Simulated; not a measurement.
**Be2TeO (ordered alloy on zincblende lattice): testing the settings of Wannier runs**

Which of these Wannier inputs for Be2TeO (ordered alloy on zincblende lattice) end well? Each is run as it stands.

Program: an electronic-structure code. Level of theory: plane waves, PAW; the settings change from run to run, as each input shows. These are calculated values, not measurements.

## (1) The structure to begin with

It takes space group R3m (No. 160, trigonal). The conventional cell has a = 3.485 Å, b = 3.485 Å, c = 16.678 Å, α = 90.00°, β = 90.00°, γ = 120.00°. Around O (site symmetry 3m) lie 4 Be at 1.58 to 2.05 Å. Te (site symmetry 3m) is surrounded by 4 Be at 2.32 to 2.41 Å. Be (site symmetry 3m) has 3 O at 2.05 Å and 1 Te at 2.41 Å in its first shell of neighbours. Be (site symmetry 3m) is surrounded by 1 O at 1.58 Å and 3 Te at 2.32 Å.

Coordinates:

```cif
data_structure
_symmetry_space_group_name_H-M 'P 1'
_symmetry_Int_Tables_number 1
_cell_length_a 5.9122
_cell_length_b 5.9122
_cell_length_c 5.9122
_cell_angle_alpha 34.279
_cell_angle_beta 34.279
_cell_angle_gamma 34.279
_cell_volume 58.46
loop_
_atom_site_label
_atom_site_type_symbol
_atom_site_fract_x
_atom_site_fract_y
_atom_site_fract_z
_atom_site_occupancy
O1 O 0.00415 0.00415 0.00415 1
Te1 Te 0.50131 0.50131 0.50131 1
Be1 Be 0.64580 0.64580 0.64580 1
Be2 Be 0.09874 0.09874 0.09874 1
```

Cell and atoms come from an earlier r2SCAN relaxation. No run includes spin-orbit coupling, which matters for Te.

## (2) Run 1

input.yaml reads:

```yaml
crystal:
  lattice:
    - [1.7423107736, 1.0059235942, 5.5594091154]
    - [-1.7423107736, 1.0059235942, 5.5594091154]
    - [0.0, -2.0118471883, 5.5594091154]
  atoms:
    - { symbol: O, position: [0.0041524289, 0.0041524289, 0.0041524289] }
    - { symbol: Te, position: [0.5013081367, 0.5013081367, 0.5013081367] }
    - { symbol: Be, position: [0.6457951612, 0.6457951612, 0.6457951612] }
    - { symbol: Be, position: [0.0987442733, 0.0987442733, 0.0987442733] }
kpoints:
  mp_grid: { grid: [6, 6, 6] }
  band_path:
    path:
      - [[0.0, 0.0, 0.0], [-0.5, -0.5, -0.5], [-0.5, -0.1884930340373, -0.8115069659627]]
      - [[-0.1884930340373, 0.1884930340373, -0.5], [2.473685193233e-16, 7.067103701977e-17, -0.5], [0.0, 0.0, 0.0], [3.226439458322e-16, 0.3442465170187, -0.3442465170187]]
      - [[-0.3442465170187, 3.243865817082e-17, -0.6557534829813], [-0.5, -7.923250632944e-17, -0.5], [0.0, 0.0, 0.0]]
    npoints: 10
hamiltonian:
  xc: pbe
scf:
  occupations: { method: fermi_dirac, width: 0.02 }
  n_extra_bands: 6
output:
  forces: false
  stress: false
  eigenvalues: true
  wannier:
    kmesh: [5, 5, 5]
    projections: [{ species: O, l: p, shell: 2 }, { species: Te, l: p, shell: 5 }]
    minimise: true
    write_hr: true
    conv_tol: 1.0e-08
    max_iter: 1000
  write_density: true
  write_potential: true
  elf: true
  volumetric_format: npy
```

Command:

```bash
$ dft run input.yaml --threads 4 --pin off --max-ram 3686MiB --backend cpu --events-out ev --progress --plain --runs-dir out
```

What it wrote, shortened:

```text
Warning: RAYON_NUM_THREADS=4 ignored (pool sized by the plan → 4); use --threads N
[...]
scf.n_extra_bands = 6 over 13 filled bands (N_el = 26.0): the run solves 19 bands
[...]
Pseudopotentials: kind: paw
Pseudopotential: O, paw, valence charge 6, recommended cutoff 420 eV (normal), O.paw
Pseudopotential: Te, paw, valence charge 16, recommended cutoff 420 eV (normal), Te.paw
Pseudopotential: Be, paw, valence charge 2, recommended cutoff 420 eV (normal), Be.paw
Functional definition: PBE
[...]
Crystal: 4 atoms, lattice volume = 58.462 Å³
Basis set: ecut = 420 eV, 1129 PW (Γ), FFT grids on a1−a2, a2, −a2+a3
Bands: 19, of which v1, the nominal top of the filled ones, is band 13 counted from 1 (12 counted from 0)
Symmetry: 6 space group operations
Space group: R3m (ITA 160), of the structure as read, at distance tolerance 3.9e-5 Å
k-points: 32 of 216 (time reversal used)
[...]
SCF iter   1: F=—  HF=-7733.534561 eV  |F-HF|=—  |Δ(HF+E_count)|=         —  Δρ=2.55e-3  dr2=6.30e-3  ethr=1.77e-3  ⟨swp⟩=6.2  Hψ=3510  notcnv=0
[...]
SCF iter   7: F=-7733.534045 eV  HF=-7733.534045 eV  |F-HF|=3.33e-8  |Δ(HF+E_count)|=   4.89e-8  Δρ=6.96e-6  dr2=5.63e-8  ethr=3.85e-10  ⟨swp⟩=5.1  Hψ=2279  notcnv=0
[...]
NSCF: frozen V_eff on 73 k-points
NSCF: frozen V_eff on 21 k-points
the Wannier pass solved 21 of the 125 points of its mesh, and has the states at the others by symmetry: states obtained by the crystal's operations at points that were solved too leave a residual of 1.87e-13 eV (read by the count's bands and the next), within 5.56e-6 eV
NSCF: frozen V_eff on 21 k-points
the Wannier pass solved 21 of the 125 points of its mesh, and has the states at the others by symmetry: states obtained by the crystal's operations at points that were solved too leave a residual of 1.83e-13 eV (read by the count's bands and the next), within 5.56e-6 eV
SCF converged after 7 iterations
Free energy (F): -7733.534045 eV
[...]
E sigma→0 (E₀):  -7733.533446 eV
Entropy (-TS):   -0.001198 eV (-0.299 meV/atom)
Fermi energy:    9.238401 eV
[...]
--- Band table (eV; the first three rows and the last of 32) ---
  k-point 0: bands = ["-28.0760", "-28.0574", "-28.0574", "-28.0289", "-28.0289", "-10.9900", "-4.6474", "1.3492", "4.0924", "4.0924", "5.6783", "8.2758", "9.4722", "9.4722", "13.6910", "13.6910", "14.0948", "14.3189", "14.3189"]
[...]
Wannier search: line search 1 of at most 1000: gauge-dependent spread (as the search counts it) 0.3389276 Å², largest recent change 8.2e-2 Å² and fall left 1.0e-4 Å² against conv_tol 1.0e-8 Å², 0 stops escaped
```

Wall time 3.3 s (4 threads of Arm Neoverse V1, shared host); peak memory 0.36 GiB.

wannier.win names the bands that the functions span: combinations of 8-14 (counted from 1; 13 are filled by count, though the bands overlap). Combinations are drawn from entangled bands, so such a model needn't follow any one band.

The head of wannier.spreads.toml:

```toml
omega_i_ang2 = 10.755312483158015
omega_d_ang2 = 0.006300722066222823
omega_od_ang2 = 0.32817633627793263
omega_total_ang2 = 11.08978954150217
least_projectability = 0.6661387485169528
b_vectors_match_mmn = true
n_iter = 50
converged = true
rejected_fitted_steps = 1
```

The functions (centres in Å, on-site energies from the highest level of the last filled band):

```csv
n,x,y,z,spread (Å²),on-site (eV),nearest atoms,distance (Å)
1,-0.072,0.042,0.092,1.097,-6.241,O1,0.09
2,0.072,0.042,0.092,1.097,-6.242,O1,0.09
3,0.000,-0.083,0.092,1.098,-6.242,O1,0.09
4,-0.013,0.007,8.600,2.607,-4.989,Te2,0.24
5,0.090,0.134,8.153,2.595,-3.980,Te2,0.26
6,-0.070,-0.145,8.153,2.595,-3.980,Te2,0.26
```

Along the path each interpolated band stays within 0.07, 0.14, 0.06, 0.17, 0.17, 0.12 eV of the nearest computed level, from the lowest band up.

## (3) Run 2

Changes to input.yaml since step 2:

```diff
@@ -28,4 +28,8 @@
   wannier:
-    kmesh: [5, 5, 5]
-    projections: [{ species: O, l: p, shell: 2 }, { species: Te, l: p, shell: 5 }]
+    kmesh: [3, 3, 3]
+    projections:
+      - { species: O, l: s, shell: 2 }
+      - { species: O, l: p, shell: 2 }
+      - { species: Te, l: s, shell: 5 }
+      - { species: Te, l: p, shell: 5 }
     minimise: true
@@ -34,5 +38 @@
     max_iter: 1000
-  write_density: true
-  write_potential: true
-  elf: true
-  volumetric_format: npy
```

Command:

```bash
$ dft run input.yaml --threads 4 --pin off --max-ram 3686MiB --backend cpu --events-out ev --progress --plain --runs-dir out
```

What it wrote, shortened:

```text
Warning: RAYON_NUM_THREADS=4 ignored (pool sized by the plan → 4); use --threads N
[...]
scf.n_extra_bands = 6 over 13 filled bands (N_el = 26.0): the run solves 19 bands
[...]
Pseudopotentials: kind: paw
Pseudopotential: O, paw, valence charge 6, recommended cutoff 420 eV (normal), O.paw
Pseudopotential: Te, paw, valence charge 16, recommended cutoff 420 eV (normal), Te.paw
Pseudopotential: Be, paw, valence charge 2, recommended cutoff 420 eV (normal), Be.paw
Functional definition: PBE
[...]
Crystal: 4 atoms, lattice volume = 58.462 Å³
Basis set: ecut = 420 eV, 1129 PW (Γ), FFT grids on a1−a3, a2−a3, a3
Bands: 19, of which v1, the nominal top of the filled ones, is band 13 counted from 1 (12 counted from 0)
Symmetry: 6 space group operations
Space group: R3m (ITA 160), of the structure as read, at distance tolerance 3.9e-5 Å
k-points: 32 of 216 (time reversal used)
[...]
NSCF: frozen V_eff on 9 k-points
the Wannier pass solved 9 of the 27 points of its mesh, and has the states at the others by symmetry: states obtained by the crystal's operations at points that were solved too leave a residual of 2.36e-13 eV (read by the count's bands and the next), within 1.67e-5 eV
SCF converged after 7 iterations
Free energy (F): -7733.534045 eV
[...]
E sigma→0 (E₀):  -7733.533445 eV
Entropy (-TS):   -0.001198 eV (-0.300 meV/atom)
Fermi energy:    9.238402 eV
[...]
--- Band table (eV; the first three rows and the last of 32) ---
  k-point 0: bands = ["-28.0760", "-28.0574", "-28.0574", "-28.0289", "-28.0289", "-10.9900", "-4.6474", "1.3492", "4.0925", "4.0925", "5.6783", "8.2758", "9.4722", "9.4722", "13.6910", "13.6910", "14.0948", "14.3189", "14.3189"]
[...]
Wannier search: line search 1 of at most 1000: gauge-dependent spread (as the search counts it) 3.5344936 Å², largest recent change 3.1e-1 Å² and fall left 2.1e-2 Å² against conv_tol 1.0e-8 Å², 0 stops escaped
```

It took 2.4 s on 4 threads of Arm Neoverse V1, shared host; peak memory 0.36 GiB.

wannier.win names the bands that the functions span: 6, combinations of 7-14 (counted from 1; 13 are filled by count, though the bands overlap). Combinations are drawn from entangled bands, so such a model needn't follow any one band.

The head of wannier.spreads.toml:

```toml
omega_i_ang2 = 7.573789376895007
omega_d_ang2 = 0.001958926044589643
omega_od_ang2 = 1.2312678596352908
omega_total_ang2 = 8.807016162574888
least_projectability = 0.8842453757745384
b_vectors_match_mmn = true
n_iter = 37
converged = true
rejected_fitted_steps = 1
```

The functions (centres in Å, on-site energies from the highest level of the last filled band):

```csv
n,x,y,z,spread (Å²),on-site (eV),nearest atoms,distance (Å)
1,-0.333,0.193,-0.022,0.736,-9.576,O1,0.40
2,0.000,0.000,0.466,0.652,-10.364,O1,0.40
3,0.333,0.193,-0.022,0.736,-9.576,O1,0.40
4,0.000,-0.385,-0.022,0.736,-9.576,O1,0.40
5,0.652,0.376,8.020,1.454,-6.150,Te2,0.83
6,0.000,0.000,9.171,1.586,-6.997,Te2,0.81
7,-0.652,0.376,8.020,1.454,-6.150,Te2,0.83
8,0.000,-0.752,8.020,1.454,-6.150,Te2,0.83
```

Along the path each interpolated band stays within 0.00, 0.07, 0.53, 0.30, 0.12, 0.21, 0.59, 0.58 eV of the nearest computed level, from the lowest band up.

## (4) Summary

```tsv
run	settings	ended	result	time
1	PBE, 6 functions, 5×5×5	converged	spread 11.09 Å²	3.3 s
2	PBE, 8 functions, 3×3×3	converged	spread 8.81 Å²	2.4 s
```

**Reading.** 2 converged. Over the sound inputs the mean spread of a function spans 1.10 to 1.85 Å². These values shouldn't be quoted for the material: the settings weren't chosen for accuracy.
